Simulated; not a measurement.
# TiH2 (singlet): from Hartree-Fock to the top rungs at scale of all distances = 1.291, def2-SVP

The task here is to estimate one member of a computed series from the others.

The runs use an electronic-structure code, Gaussian basis; def2-SVP, core rule «outside noble gas», up to 9 orbitals frozen.

The runs, in order: UHF; CCSD(T) on RHF; CCSD(T) on UHF; CISD; CCSDT(Q) on RHF; CCSDT(Q) on UHF; CASSCF and MRCISD+Q, 2 electrons in 2 orbitals; CASSCF and NEVPT2, 2 electrons in 2 orbitals; CASSCF and MRCISD+Q, 6 electrons in 8 orbitals; CASSCF and NEVPT2, 6 electrons in 8 orbitals; Full CI.

14 further runs of the same task are left out: 4 for a known fault of the program, 9 that didn't finish, 1 set aside as unsound or not needed.

## The geometry

The geometry derives from a PBE0/def2-TZVP stationary point (not a proven minimum). All distances are scaled together.

3 atoms, charge 0, spin multiplicity 1.

Atoms are counted from 1 here; the program's logs count them from 0.

Bond lengths: Ti1–H2 2.385 Å, Ti1–H3 2.385 Å. Angles: H2–Ti1–H3 180.0°.

Set-up of the first run:

in.yaml

```yaml
crystal:
  periodic: [false, false, false]
  atoms:
    - {symbol: Ti, position_ang: [0.000000, 0.000000, 0.000000]}
    - {symbol: H, position_ang: [0.000000, 0.000000, -2.384993]}
    - {symbol: H, position_ang: [0.000000, 0.000000, 2.384993]}
basis:
  gaussian: {orbitals: def2-SVP}
magnetization: {spin_polarized: true, initial_magnetization: 0}
hamiltonian: {xc: hf}
output: {orbitals: {seedname: orbitals}}
```

Command:

```bash
$ dft run in.yaml --threads 1 --pin off --events-out ev --progress --plain --max-ram 2393MiB
```

Among the steps run: UHF; CCSD(T) on RHF; CCSD(T) on UHF; CISD; CCSDT(Q) on RHF; CCSDT(Q) on UHF; CASSCF and MRCISD+Q, 2 electrons in 2 orbitals; CASSCF and NEVPT2, 2 electrons in 2 orbitals; CASSCF and MRCISD+Q, 6 electrons in 8 orbitals; CASSCF and NEVPT2, 6 electrons in 8 orbitals; Full CI.

One table of the session follows, with a row left open; its other results are not shown here.

| method | from FCI (kJ/mol) |
| --- | --- |
| RHF | +265.7 |
| RMP2 | +114.9 |
| CISD | +43.8 |
| RCCSD | ? |
| RCCSD(T) | +7.9 |
| RCCSDT | +2.3 |
| RCCSDT(Q) | +1.1 |
| FCI | 0 |

**Question.** Estimate the row for RCCSD.

The run gave: from FCI (kJ/mol): +16.3. In the column «from FCI (kJ/mol)» it lies between RCCSD(T) (+7.9) and CISD (+43.8).

Left out of the table: CASSCF pair, NEVPT2 pair, MRCISD pair, MRCISD+Q pair, CASSCF valence, NEVPT2 valence, MRCISD valence, MRCISD+Q valence (the active space lost an orbital or holds another state than full CI finds).

Left out of the table: UHF, UMP2, UCCSD, UCCSD(T), UCCSDT, UCCSDT(Q) (another determinant or state than the rows shown).

To keep in mind: The report flags that the cluster equations may have other roots. The program flags RCCSDT(Q) as in doubt, so those rows may rest on another solution; read them beside their warnings. Warnings in the runs' records: large orbital response.

Timing: 11 timed runs behind this (inputs of 3 atoms) needed 1.4 to 61 s of wall time each (median 4.2 s), on one thread of Arm Neoverse V2. Of these: CCSD(T)/def2-SVP (2 runs), 6.5 to 31 s each; CCSDT(Q)/def2-SVP (2 runs), 9.5 to 61 s each. This isn't a like-for-like benchmark. The hosts were shared, and the program was a development build.
